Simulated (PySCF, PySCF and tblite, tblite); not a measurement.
# C4H9NSe: a path driven as ring inversion, and NMR exchange

Aim: the barrier and rate of ring inversion in C4H9NSe (`C1C[Se]CCN1`), and what it does to NMR lines.

Computed with tblite 0.8.0 (tight binding) and PySCF 2.14.0 (DFT, with response routines of our own); each step states its level. Atoms count from 0 throughout.

## 1. The molecule as given

15 atoms, charge 0, multiplicity 1; geometry from: force field or distance geometry start.

Bonds of the start (Å): C0–C1 1.52, C0–H6 1.11, C0–H7 1.12, C0–N5 1.48, C1–H8 1.11, C1–H9 1.12, C1–Se2 1.95, C3–C4 1.52, C3–H10 1.11, C3–H11 1.12, C4–H12 1.12, C4–H13 1.11, C4–N5 1.47, N5–H14 1.04, Se2–C3 1.96.

## 2. GFN2-xTB relaxation, start minimum

The job: settings as JSON, then the geometry in Å.

```
{"job": {"xc": "GFN2-xTB", "basis": "xTB", "kind": "relax"}, "charge": 0, "multiplicity": 1}
C      1.122600     0.870900     0.002300
C      1.382300    -0.465700     0.673100
Se    -0.148000    -1.039500     1.729700
C     -1.325400    -0.904500     0.163500
C     -1.255900     0.486100    -0.435500
N      0.061200     0.769400    -1.024800
H      2.051700     1.222700    -0.487400
H      0.845300     1.643200     0.767000
H      1.636300    -1.248700    -0.073200
H      2.249500    -0.366900     1.373500
H     -1.036900    -1.681500    -0.578000
H     -2.369200    -1.121500     0.500700
H     -1.521000     1.256200     0.329200
H     -2.011500     0.556200    -1.252300
H      0.314600     0.031500    -1.709700
```

Command:

```console
$ OMP_NUM_THREADS=1 python ens_run.py task.json out
```

One launch serves the whole session.

Output:

```text
step      E/eV     max force
  0    -523.38652    1.334
  1    -523.47240    0.660
  2    -523.50708    0.327
  3    -523.52051    0.217
  4    -523.52645    0.163
  5    -523.52959    0.152
  6    -523.53271    0.155
  7    -523.53471    0.136
  8    -523.53615    0.105
  9    -523.53701    0.079
 10    -523.53766    0.058
 11    -523.53828    0.064
 12    -523.53900    0.081
 13    -523.53975    0.071
 14    -523.54040    0.063
 15    -523.54089    0.053
 16    -523.54124    0.059
 17    -523.54145    0.040
 18    -523.54155    0.028
 19    -523.54161    0.028
 20    -523.54167    0.023
 21    -523.54172    0.024
 22    -523.54177    0.019
 23    -523.54180    0.026
 24    -523.54185    0.025
 25    -523.54189    0.021
 26    -523.54193    0.014
 27    -523.54195    0.019
 28    -523.54196    0.019
 29    -523.54198    0.015
 30    -523.54200    0.011
 31    -523.54202    0.009
 32    -523.54203    0.008
 33    -523.54203    0.009
 34    -523.54205    0.010
 35    -523.54206    0.009
 36    -523.54206    0.007
 37    -523.54207    0.007
 38    -523.54207    0.007
 39    -523.54208    0.008
 40    -523.54209    0.009
 41    -523.54210    0.008
 42    -523.54211    0.007
 43    -523.54211    0.005
 44    -523.54211    0.004
 45    -523.54211    0.003
 46    -523.54212    0.004
 47    -523.54212    0.004
 48    -523.54212    0.002
```

Run time: 0.23 s. Hardware: 1 thread of INTEL XEON PLATINUM 8581C at 2.10GHz, shared host.

The energy fell by 0.156 eV, and the atoms moved 0.05 Å (root mean square).

## 3. Relaxed scan, ring torsion 3 driven

The job: settings as JSON, then the geometry in Å.

```
{"job": {"xc": "GFN2-xTB", "basis": "xTB", "coordinate": [["t", [2, 3, 4, 5], 1.0]], "kind": "drive"}, "charge": 0, "multiplicity": 1}
C      1.111569     0.857945    -0.012335
C      1.419525    -0.463572     0.688904
Se    -0.142887    -1.098933     1.710994
C     -1.356836    -0.915472     0.167678
C     -1.241898     0.474812    -0.454152
N      0.057691     0.799359    -1.003034
H      2.018608     1.209159    -0.515542
H      0.823330     1.607380     0.731511
H      1.678151    -1.243332    -0.032491
H      2.234734    -0.349354     1.403219
H     -1.091149    -1.693966    -0.552455
H     -2.364904    -1.098046     0.539511
H     -1.479989     1.232383     0.299070
H     -1.973129     0.559530    -1.264931
H      0.302768     0.130097    -1.727861
```

Output:

```text
point  coordinate     E/eV
  0     49.600     -523.49825
  1     35.900     -523.39842
  2     21.800     -523.28797
  3      6.700     -523.29592
  4     -7.000     -523.32220
  5    -21.200     -523.34053
  6    -34.700     -523.34968
  7    -48.400     -523.31529
  8    -63.300     -523.31363
```

It took 2 s on 1 thread of INTEL XEON PLATINUM 8581C at 2.10GHz, shared host.

The highest point is number 2, 4.8 kcal/mol above the first.

## 4. Relaxed scan, ring torsion 0 driven

The job: settings as JSON, then the geometry in Å.

```
{"job": {"xc": "GFN2-xTB", "basis": "xTB", "coordinate": [["t", [5, 0, 1, 2], 1.0]], "kind": "drive"}, "charge": 0, "multiplicity": 1}
C      1.010563     0.786443     0.320442
C      1.416926    -0.683286     0.361732
Se    -0.061209    -1.746483     1.135828
C     -1.469714    -0.509461     0.501605
C     -1.057460     0.105107    -0.821757
N     -0.017035     1.111299    -0.653119
H      1.886966     1.402079     0.102282
H      0.647877     1.078200     1.313655
H      1.636919    -1.068975    -0.636104
H      2.284548    -0.834522     1.003252
H     -2.373859    -1.107048     0.388605
H     -1.633756     0.257192     1.258941
H     -1.920234     0.610921    -1.271327
H     -0.758878    -0.708953    -1.505518
H      0.398155     1.303765    -1.557896
```

Output:

```text
point  coordinate     E/eV
  0    -58.000     -523.30303
  1    -45.000     -523.20461
  2    -31.600     -523.09209
  3    -17.500     -523.26328
  4     -3.900     -523.27461
  5      9.600     -523.28322
  6     22.800     -523.29310
  7     35.800     -523.28549
  8     49.000     -523.25693
  9     63.600     -523.31068
```

It took 2.4 s on 1 thread of INTEL XEON PLATINUM 8581C at 2.10GHz, shared host.

The highest point is number 2, 4.9 kcal/mol above the first.

## 5. Relaxed scan, ring torsion 3 driven

The job: settings as JSON, then the geometry in Å.

```
{"job": {"xc": "GFN2-xTB", "basis": "xTB", "coordinate": [["t", [2, 3, 4, 5], 1.0]], "kind": "drive"}, "charge": 0, "multiplicity": 1}
C      1.291261     0.219759    -0.290140
C      1.145160    -0.380754     1.094395
Se    -0.277778    -1.756014     1.083216
C     -1.368933    -0.817258    -0.274261
C     -1.119963     0.683985    -0.168173
N      0.192144     1.121072    -0.611058
H      1.394619    -0.604794    -1.017315
H      2.212515     0.812920    -0.333351
H      2.060451    -0.889263     1.396046
H      0.893984     0.381903     1.831618
H     -1.102622    -1.202155    -1.261083
H     -2.410331    -1.059571    -0.064663
H     -1.248073     0.987963     0.877877
H     -1.869161     1.221223    -0.755291
H      0.192015     1.290109    -1.610798
```

Output:

```text
point  coordinate     E/eV
  0     58.000     -523.30295
  1     45.000     -523.20454
  2     31.600     -523.09198
  3     17.700     -523.26100
  4      3.800     -523.27460
  5     -9.600     -523.28332
  6    -22.800     -523.29322
  7    -35.800     -523.28541
  8    -49.000     -523.25687
  9    -63.600     -523.31107
```

Run time: 2.4 s. Hardware: 1 thread of INTEL XEON PLATINUM 8581C at 2.10GHz, shared host.

The highest point is number 2, 4.9 kcal/mol above the first.

## 6. Relaxed scan, ring torsion 0 driven

The job: settings as JSON, then the geometry in Å.

```
{"job": {"xc": "GFN2-xTB", "basis": "xTB", "coordinate": [["t", [5, 0, 1, 2], 1.0]], "kind": "drive"}, "charge": 0, "multiplicity": 1}
C      1.010697     0.788082     0.311118
C      1.417457    -0.681536     0.352997
Se    -0.059253    -1.745035     1.129689
C     -1.468845    -0.506909     0.500085
C     -1.060557     0.107010    -0.824848
N     -0.018503     1.112265    -0.660787
H      1.886657     1.403650     0.091072
H      0.649303     1.080614     1.304526
H      1.636779    -1.067924    -0.644712
H      2.285733    -0.831912     0.993793
H     -2.373584    -1.104071     0.389823
H     -1.630249     0.259486     1.258227
H     -1.924347     0.613537    -1.271675
H     -0.765229    -0.707932    -1.508958
H      0.394706     1.302646    -1.566934
```

Output:

```text
point  coordinate     E/eV
  0    -58.000     -523.30293
  1    -45.000     -523.20447
  2    -31.500     -523.09193
  3    -17.500     -523.26516
  4     -3.800     -523.27454
  5      9.600     -523.28329
  6     22.800     -523.29311
  7     35.800     -523.28548
  8     49.000     -523.25692
  9     63.600     -523.31064
```

Run time: 2.1 s. Hardware: 1 thread of INTEL XEON PLATINUM 8581C at 2.10GHz, shared host.

The highest point is number 2, 4.9 kcal/mol above the first.

## 7. Nudged elastic band, leg 3

The job: settings as JSON, then the geometry in Å.

```
{"job": {"xc": "GFN2-xTB", "basis": "xTB", "kind": "neb"}, "charge": 0, "multiplicity": 1}
C      1.010563     0.786443     0.320442
C      1.416926    -0.683286     0.361732
Se    -0.061209    -1.746483     1.135828
C     -1.469714    -0.509461     0.501605
C     -1.057460     0.105107    -0.821757
N     -0.017035     1.111299    -0.653119
H      1.886966     1.402079     0.102282
H      0.647877     1.078200     1.313655
H      1.636919    -1.068975    -0.636104
H      2.284548    -0.834522     1.003252
H     -2.373859    -1.107048     0.388605
H     -1.633756     0.257192     1.258941
H     -1.920234     0.610921    -1.271327
H     -0.758878    -0.708953    -1.505518
H      0.398155     1.303765    -1.557896
```

Output:

```text
image   E - E0 / eV
  0       0.0000
  1       0.0716
  2       0.1191
  3       0.0663
  4       0.0622
  5       0.0697
  6       0.0517
```

Wall time 2.1 s (1 thread of INTEL XEON PLATINUM 8581C at 2.10GHz, shared host); peak memory 0.2 GiB.

The highest point is number 2, 2.7 kcal/mol above the first.

## 8. Saddle search, leg 3

The job: settings as JSON, then the geometry in Å.

```
{"job": {"xc": "GFN2-xTB", "basis": "xTB", "kind": "saddle"}, "charge": 0, "multiplicity": 1}
C      1.189008     0.779487     0.189044
C      1.351735    -0.707181     0.466343
Se    -0.151514    -1.472376     1.482364
C     -1.584434    -0.631505     0.405573
C     -0.994243     0.104859    -0.783190
N     -0.128263     1.168132    -0.314892
H      1.985679     1.064438    -0.516209
H      1.355727     1.338673     1.118178
H      1.457880    -1.281771    -0.456222
H      2.238273    -0.872688     1.080035
H     -2.276470    -1.412129     0.087727
H     -2.098365     0.072529     1.060210
H     -1.817056     0.567986    -1.335871
H     -0.497832    -0.606483    -1.464758
H     -0.030126     1.888028    -1.018333
```

Output:

```text
step      E/eV     max force
  0    -523.22651   0.0413
  1    -523.23257   0.0711
  2    -523.23301   0.0073
  3    -523.23301   0.0046
  4    -523.23301   0.0000
lowest wavenumbers (cm-1): -105.2 180.3 249.0 318.7 402.6 493.8
```

Run time: 1.4 s. Hardware: 1 thread of INTEL XEON PLATINUM 8581C at 2.10GHz, shared host; peak memory 0.2 GiB.

Point group C1; 1 imaginary mode, 105i cm⁻¹, carried by N5, C3, H14, C0. It was not shown to link both ends.

## 9. Saddle search, leg 3

The job: settings as JSON, then the geometry in Å.

```
{"job": {"xc": "GFN2-xTB", "basis": "xTB", "kind": "saddle"}, "charge": 0, "multiplicity": 1}
C      1.090891     0.770172     0.186776
C      1.414593    -0.695051     0.514631
Se    -0.104218    -1.935301     0.808157
C     -1.491783    -0.593576     0.461158
C     -1.122417     0.133003    -0.815293
N     -0.115361     1.139172    -0.555211
H      1.966264     1.182130    -0.320827
H      1.009820     1.292547     1.152530
H      1.980044    -1.150545    -0.303622
H      2.027679    -0.731372     1.414721
H     -2.432555    -1.134057     0.363455
H     -1.543253     0.095588     1.304423
H     -1.997867     0.664356    -1.204377
H     -0.818035    -0.614483    -1.572624
H      0.136201     1.577418    -1.433896
```

Output:

```text
step      E/eV     max force
  0    -523.09209   0.6709
  1    -523.09636   0.2235
  2    -523.08456   0.2493
  3    -523.06936   0.2533
  4    -523.06367   0.4032
  5    -523.06782   0.6150
  6    -523.08508   0.2031
  7    -523.09757   0.1334
  8    -523.10131   0.2281
  9    -523.09564   0.0925
 10    -523.09729   0.0907
 11    -523.09737   0.0858
 12    -523.09947   0.1767
 13    -523.09707   0.0810
 14    -523.09797   0.0716
 15    -523.10168   0.1029
 16    -523.10733   0.0843
 17    -523.12050   0.1481
 18    -523.11255   0.0420
 19    -523.12029   0.0470
 20    -523.12703   0.0473
 21    -523.13273   0.0292
 22    -523.13838   0.0634
 23    -523.13540   0.0178
 24    -523.13846   0.0248
 25    -523.14085   0.0255
 26    -523.14262   0.0136
 27    -523.14401   0.0388
 28    -523.14334   0.0065
 29    -523.14406   0.0130
 30    -523.14450   0.0134
 31    -523.14469   0.0064
 32    -523.14471   0.0020
lowest wavenumbers (cm-1): -139.2 71.5 232.2 349.3 396.0 474.6
```

Wall time 5.6 s (1 thread of INTEL XEON PLATINUM 8581C at 2.10GHz, shared host); peak memory 0.2 GiB.

Point group C1; 1 imaginary mode, 139i cm⁻¹, carried by C1, H9, H8, Se2. It was not shown to link both ends.

## 10. Nudged elastic band, leg 5

The job: settings as JSON, then the geometry in Å.

```
{"job": {"xc": "GFN2-xTB", "basis": "xTB", "kind": "neb"}, "charge": 0, "multiplicity": 1}
C      1.291261     0.219759    -0.290140
C      1.145160    -0.380754     1.094395
Se    -0.277778    -1.756014     1.083216
C     -1.368933    -0.817258    -0.274261
C     -1.119963     0.683985    -0.168173
N      0.192144     1.121072    -0.611058
H      1.394619    -0.604794    -1.017315
H      2.212515     0.812920    -0.333351
H      2.060451    -0.889263     1.396046
H      0.893984     0.381903     1.831618
H     -1.102622    -1.202155    -1.261083
H     -2.410331    -1.059571    -0.064663
H     -1.248073     0.987963     0.877877
H     -1.869161     1.221223    -0.755291
H      0.192015     1.290109    -1.610798
```

Output:

```text
image   E - E0 / eV
  0       0.0000
  1       0.0739
  2       0.1291
  3       0.0680
  4       0.0639
  5       0.0698
  6       0.0517
```

Wall time 2.2 s (1 thread of INTEL XEON PLATINUM 8581C at 2.10GHz, shared host); peak memory 0.2 GiB.

The highest point is number 2, 3.0 kcal/mol above the first.

## 11. Saddle search, leg 5

The job: settings as JSON, then the geometry in Å.

```
{"job": {"xc": "GFN2-xTB", "basis": "xTB", "kind": "saddle"}, "charge": 0, "multiplicity": 1}
C      1.227872     0.214189    -0.277542
C      1.308422    -0.493076     1.062642
Se    -0.348474    -1.518085     1.405687
C     -1.360253    -0.837569    -0.141618
C     -1.214663     0.660322    -0.368785
N      0.147438     1.178739    -0.248770
H      1.146837    -0.522800    -1.094402
H      2.160518     0.767145    -0.424256
H      2.151336    -1.183659     1.101000
H      1.395201     0.240680     1.864160
H     -1.048049    -1.409522    -1.017567
H     -2.403740    -1.075506     0.069690
H     -1.825512     1.197799     0.366471
H     -1.634628     0.871624    -1.365333
H      0.297694     1.909720    -0.931378
```

Output:

```text
step      E/eV     max force
  0    -523.21656   0.0607
  1    -523.22951   0.0769
  2    -523.23256   0.0904
  3    -523.23304   0.0082
  4    -523.23298   0.0177
  5    -523.23301   0.0022
lowest wavenumbers (cm-1): -105.5 180.3 249.0 318.6 402.6 493.8
```

Wall time 1.3 s (1 thread of INTEL XEON PLATINUM 8581C at 2.10GHz, shared host); peak memory 0.2 GiB.

Point group C1; 1 imaginary mode, 106i cm⁻¹, carried by N5, C1, H14, C4. It was not shown to link both ends.

## 12. Saddle search, leg 5

The job: settings as JSON, then the geometry in Å.

```
{"job": {"xc": "GFN2-xTB", "basis": "xTB", "kind": "saddle"}, "charge": 0, "multiplicity": 1}
C      1.347136     0.255422    -0.258090
C      1.196554    -0.463862     1.066218
Se    -0.071127    -1.936683     0.806295
C     -1.428355    -0.833611    -0.126885
C     -1.131281     0.661778    -0.312538
N      0.235907     1.156075    -0.478400
H      1.472827    -0.499114    -1.057954
H      2.250069     0.875626    -0.241268
H      2.133216    -0.913295     1.393808
H      0.815716     0.206709     1.836952
H     -1.547725    -1.319600    -1.099972
H     -2.360039    -0.943829     0.427569
H     -1.515758     1.166933     0.586917
H     -1.741502     1.004331    -1.151462
H      0.344363     1.583118    -1.391192
```

Output:

```text
step      E/eV     max force
  0    -523.09198   0.6724
  1    -523.09659   0.2258
  2    -523.08478   0.2489
  3    -523.06920   0.2533
  4    -523.06338   0.4029
  5    -523.06705   0.6185
  6    -523.08420   0.2049
  7    -523.09648   0.1326
  8    -523.10018   0.2281
  9    -523.09464   0.0917
 10    -523.09624   0.0914
 11    -523.09636   0.0864
 12    -523.09853   0.1768
 13    -523.09607   0.0805
 14    -523.09699   0.0724
 15    -523.10072   0.1034
 16    -523.10631   0.0840
 17    -523.11961   0.1501
 18    -523.11142   0.0431
 19    -523.11929   0.0484
 20    -523.12618   0.0479
 21    -523.13395   0.0433
 22    -523.13981   0.1037
 23    -523.13712   0.0180
 24    -523.14040   0.0348
 25    -523.14266   0.0377
 26    -523.14406   0.0178
 27    -523.14456   0.0303
 28    -523.14469   0.0050
 29    -523.14471   0.0036
lowest wavenumbers (cm-1): -139.0 71.4 232.2 349.5 396.0 474.6
```

Wall time 3.9 s (1 thread of INTEL XEON PLATINUM 8581C at 2.10GHz, shared host); peak memory 0.2 GiB.

Point group C1; 1 imaginary mode, 139i cm⁻¹, carried by C3, H11, H10, Se2. It was not shown to link both ends.

## 13. Nudged elastic band, leg 7

The job: settings as JSON, then the geometry in Å.

```
{"job": {"xc": "GFN2-xTB", "basis": "xTB", "kind": "neb"}, "charge": 0, "multiplicity": 1}
C      1.010697     0.788082     0.311118
C      1.417457    -0.681536     0.352997
Se    -0.059253    -1.745035     1.129689
C     -1.468845    -0.506909     0.500085
C     -1.060557     0.107010    -0.824848
N     -0.018503     1.112265    -0.660787
H      1.886657     1.403650     0.091072
H      0.649303     1.080614     1.304526
H      1.636779    -1.067924    -0.644712
H      2.285733    -0.831912     0.993793
H     -2.373584    -1.104071     0.389823
H     -1.630249     0.259486     1.258227
H     -1.924347     0.613537    -1.271675
H     -0.765229    -0.707932    -1.508958
H      0.394706     1.302646    -1.566934
```

Output:

```text
image   E - E0 / eV
  0       0.0000
  1       0.0720
  2       0.1293
  3       0.0682
  4       0.0645
  5       0.0699
  6       0.0517
```

It took 2.1 s on 1 thread of INTEL XEON PLATINUM 8581C at 2.10GHz, shared host; peak memory 0.2 GiB.

The highest point is number 2, 3.0 kcal/mol above the first.

## 14. Saddle search, leg 7

The job: settings as JSON, then the geometry in Å.

```
{"job": {"xc": "GFN2-xTB", "basis": "xTB", "kind": "saddle"}, "charge": 0, "multiplicity": 1}
C      1.189133     0.776304     0.173272
C      1.359454    -0.705901     0.474886
Se    -0.150788    -1.507347     1.452590
C     -1.585206    -0.635065     0.406452
C     -1.003909     0.107003    -0.783070
N     -0.134899     1.165264    -0.310211
H      1.972969     1.043489    -0.553817
H      1.376272     1.353753     1.086596
H      1.507480    -1.287965    -0.436912
H      2.227328    -0.849962     1.120024
H     -2.293291    -1.403215     0.094514
H     -2.075951     0.070038     1.077504
H     -1.830486     0.576116    -1.325279
H     -0.512739    -0.599300    -1.473674
H     -0.045368     1.896789    -1.002876
```

Output:

```text
step      E/eV     max force
  0    -523.21632   0.0575
  1    -523.22975   0.0810
  2    -523.23261   0.0847
  3    -523.23304   0.0076
  4    -523.23298   0.0267
  5    -523.23301   0.0024
lowest wavenumbers (cm-1): -105.8 180.1 249.0 318.5 402.6 493.8
```

It took 1.2 s on 1 thread of INTEL XEON PLATINUM 8581C at 2.10GHz, shared host; peak memory 0.2 GiB.

Point group C1; 1 imaginary mode, 106i cm⁻¹, carried by N5, C3, H14, C0. It was not shown to link both ends.

## 15. Saddle search, leg 7

The job: settings as JSON, then the geometry in Å.

```
{"job": {"xc": "GFN2-xTB", "basis": "xTB", "kind": "saddle"}, "charge": 0, "multiplicity": 1}
C      1.091325     0.770069     0.183401
C      1.415911    -0.694883     0.511740
Se    -0.102245    -1.935166     0.808301
C     -1.490357    -0.592922     0.465475
C     -1.124899     0.132879    -0.812535
N     -0.116225     1.138544    -0.556662
H      1.965654     1.181898    -0.326070
H      1.011939     1.293061     1.148969
H      1.980225    -1.150814    -0.307052
H      2.030369    -0.730439     1.410925
H     -2.431697    -1.133000     0.371069
H     -1.538741     0.096554     1.308663
H     -2.001327     0.664623    -1.198919
H     -0.823628    -0.615213    -1.570508
H      0.133696     1.574809    -1.436799
```

Output:

```text
step      E/eV     max force
  0    -523.09193   0.6705
  1    -523.09613   0.2244
  2    -523.08425   0.2493
  3    -523.06895   0.2533
  4    -523.06321   0.4040
  5    -523.06720   0.6157
  6    -523.08437   0.2039
  7    -523.09670   0.1327
  8    -523.10044   0.2289
  9    -523.09491   0.0917
 10    -523.09653   0.0907
 11    -523.09658   0.0858
 12    -523.09874   0.1767
 13    -523.09634   0.0809
 14    -523.09731   0.0716
 15    -523.10114   0.1037
 16    -523.10698   0.0843
 17    -523.12028   0.1464
 18    -523.11238   0.0409
 19    -523.12014   0.0462
 20    -523.12691   0.0478
 21    -523.13263   0.0300
 22    -523.13831   0.0634
 23    -523.13531   0.0178
 24    -523.13839   0.0248
 25    -523.14079   0.0262
 26    -523.14258   0.0136
 27    -523.14399   0.0388
 28    -523.14331   0.0065
 29    -523.14404   0.0130
 30    -523.14449   0.0139
 31    -523.14469   0.0064
 32    -523.14471   0.0024
lowest wavenumbers (cm-1): -139.1 71.6 232.2 349.3 396.0 474.6
```

Run time: 4.5 s. Hardware: 1 thread of INTEL XEON PLATINUM 8581C at 2.10GHz, shared host; peak memory 0.2 GiB.

Point group C1; 1 imaginary mode, 139i cm⁻¹, carried by C1, H9, H8, Se2. It was not shown to link both ends.

(Continued in part 2 of 3.)

Hardware used for the timed runs behind this: one thread of Intel Xeon Platinum 8581C. The machines were shared with other jobs.
